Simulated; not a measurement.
# CHBrCl2 (bromodichloromethane) at HF/STO-3G

Aim: the electronic atomisation energy of CHBrCl2 (bromodichloromethane) at HF/STO-3G, from 5 runs. 

Program for the calculation: unnamed code.

73 further runs of the same task are left out: 1 that didn't finish, 72 set aside as unsound or not needed.

## (1) Starting point

The species is CHBrCl2 (5 atoms), meant as a singlet with charge 0. As SMILES, `ClC(Cl)Br`. The shape is that of a PBE0-D4/def2-TZVP optimisation.

Bond lengths: Cl1–C2 1.754 Å, C2–Cl3 1.754 Å, C2–Br4 1.934 Å, C2–H5 1.084 Å. Angles: Cl1–C2–Cl3 111.5°, Cl1–C2–Br4 111.2°, Cl3–C2–Br4 111.2°, Cl1–C2–H5 108.1°, Cl3–C2–H5 108.1°, Br4–C2–H5 106.3°.

## (2) The energy at HF/STO-3G

File run.yaml:

```yaml
crystal:
  periodic: [false, false, false]
  atoms:
    - {symbol: Cl, position_ang: [-0.545310, 0.154210, 1.648620]}
    - {symbol: C, position_ang: [0.079970, 0.086060, 0.011540]}
    - {symbol: Cl, position_ang: [1.215390, -1.235370, -0.189200]}
    - {symbol: Br, position_ang: [-1.353490, -0.018800, -1.282480]}
    - {symbol: H, position_ang: [0.603440, 1.013890, -0.188490]}
basis:
  gaussian: {orbitals: STO-3G}
accuracy: high
hamiltonian: {xc: hf}
output: {orbitals: {seedname: orbitals}}
```

Command:

```sh
$ dft run run.yaml --threads 1 --pin off --max-ram 3480MiB --events-out events.jsonl --progress --plain --runs-dir runs
```

Log:

```text
Warning: RAYON_NUM_THREADS=1 ignored (pool sized by the plan → 1); use --threads N
Functional definition: HF
  name "HF"
  exchange = exact_x
  correlation = 0
711 factors; integrals over basis functions are off by at most 4.7e-9 eV
mean field evaluation 1: about -95010.5569 eV, gradient 3.8e1 eV
mean field evaluation 2: about -95010.7225 eV, gradient 3.8e1 eV
mean field evaluation 4: about -95016.4029 eV, gradient 1.6e0 eV
mean field evaluation 8: about -95016.4165 eV, gradient 3.4e-4 eV
mean field -95016.41645489 eV, -3491.7889002769 hartree, gradient 8.8e-9 eV, S^2 0.000000; 0 other end points of the search recorded, 0 dependent functions left out
reference -95016.41645489 eV, -3491.7889002769 hartree; 38, 38 occupied and 4, 4 virtual orbitals, 711 factors
Total energy: -95016.41645489 eV, -3491.7889002769 hartree
```

It took 0.52 s on 1 thread of Arm Neoverse V1, shared host; peak memory 0.098 GiB.

## (3) The Br atom

File run.yaml:

```yaml
crystal:
  periodic: [false, false, false]
  atoms:
    - symbol: Br
      position_ang: [0.000000, 0.000000, 0.000000]
basis:
  gaussian:
    orbitals: STO-3G
magnetization:
  spin_polarized: true
  initial_magnetization: 1
hamiltonian:
  xc: hf
accuracy: high
```

Run the same way, it converges to -2544.63678 Eh (log not shown).

## (4) The C atom at the same level

File molecule.yaml:

```yaml
crystal:
  periodic: [false, false, false]
  atoms:
    - {symbol: C, position_ang: [0.000000, 0.000000, 0.000000]}
basis:
  gaussian: {orbitals: STO-3G}
magnetization: {spin_polarized: true, initial_magnetization: 2}
hamiltonian: {xc: hf}
accuracy: high
```

Command:

```sh
$ dft run molecule.yaml --threads 1 --pin off --max-ram 3480MiB --events-out events.jsonl --progress --plain --runs-dir runs
```

Log:

```text
Warning: RAYON_NUM_THREADS=1 ignored (pool sized by the plan → 1); use --threads N
[... 4 set-up lines as earlier in the session ...]
15 factors; integrals over basis functions are off by at most 9.8e-10 eV
mean field evaluation 1: about -1012.2198 eV, gradient 0.0e0 eV
mean field evaluation 2: about -1012.2198 eV, gradient 0.0e0 eV
mean field -1012.21982732 eV, -37.1983925466 hartree, gradient 0.0e0 eV, S^2 2.000000; 2 other end points of the search recorded, 0 dependent functions left out
reference -1012.21982732 eV, -37.1983925466 hartree; 4, 2 occupied and 1, 3 virtual orbitals, 15 factors
Total energy: -1012.21982732 eV, -37.1983925466 hartree
```

Run time: 0.04 s. Hardware: 1 thread of Arm Neoverse V1, shared host.

## (5) The Cl atom at the same level

File job.yaml:

```yaml
crystal:
  periodic: [false, false, false]
  atoms:
    - {symbol: Cl, position_ang: [0.000000, 0.000000, 0.000000]}
basis:
  gaussian: {orbitals: STO-3G}
accuracy: high
hamiltonian: {xc: hf}
magnetization: {spin_polarized: true, initial_magnetization: 1}
```

Run the same way, it converges to -454.54219 Eh (log not shown).

## (6) The H atom, same level

File in.yaml:

```yaml
crystal:
  periodic: [false, false, false]
  atoms:
    - {symbol: H, position_ang: [0.000000, 0.000000, 0.000000]}
basis:
  gaussian: {orbitals: STO-3G}
magnetization: {spin_polarized: true, initial_magnetization: 1}
hamiltonian: {xc: hf}
accuracy: high
```

Run the same way, it converges to -0.46658 Eh (log not shown).

## (7) Outcome

Level: HF/STO-3G.

| quantity | value |
| --- | --- |
| molecule: total energy | -3491.78890 Eh |
| molecule: HOMO energy | -9.61 eV |
| molecule: LUMO energy | 7.01 eV |
| molecule: HOMO–LUMO gap | 16.62 eV |
| Br atom: total energy | -2544.63678 Eh |
| Br atom: ⟨S²⟩ | 0.750 |
| C atom: total energy | -37.19839 Eh |
| C atom: ⟨S²⟩ | 2.000 |
| Cl atom: total energy | -454.54219 Eh |
| Cl atom: ⟨S²⟩ | 0.750 |
| H atom: total energy | -0.46658 Eh |
| H atom: ⟨S²⟩ | 0.750 |
| electronic atomisation energy | 10.960 eV |

**Reading.** Taking the molecule apart into free atoms costs 10.96 eV (1057 kJ/mol), before zero-point energy and without spin-orbit coupling. Hartree–Fock lacks the correlation of the bonding pairs, which as a rule makes this value much too low; in minimal bases other errors can mask that. In a minimal basis such a difference can be off by several eV, whatever the method.
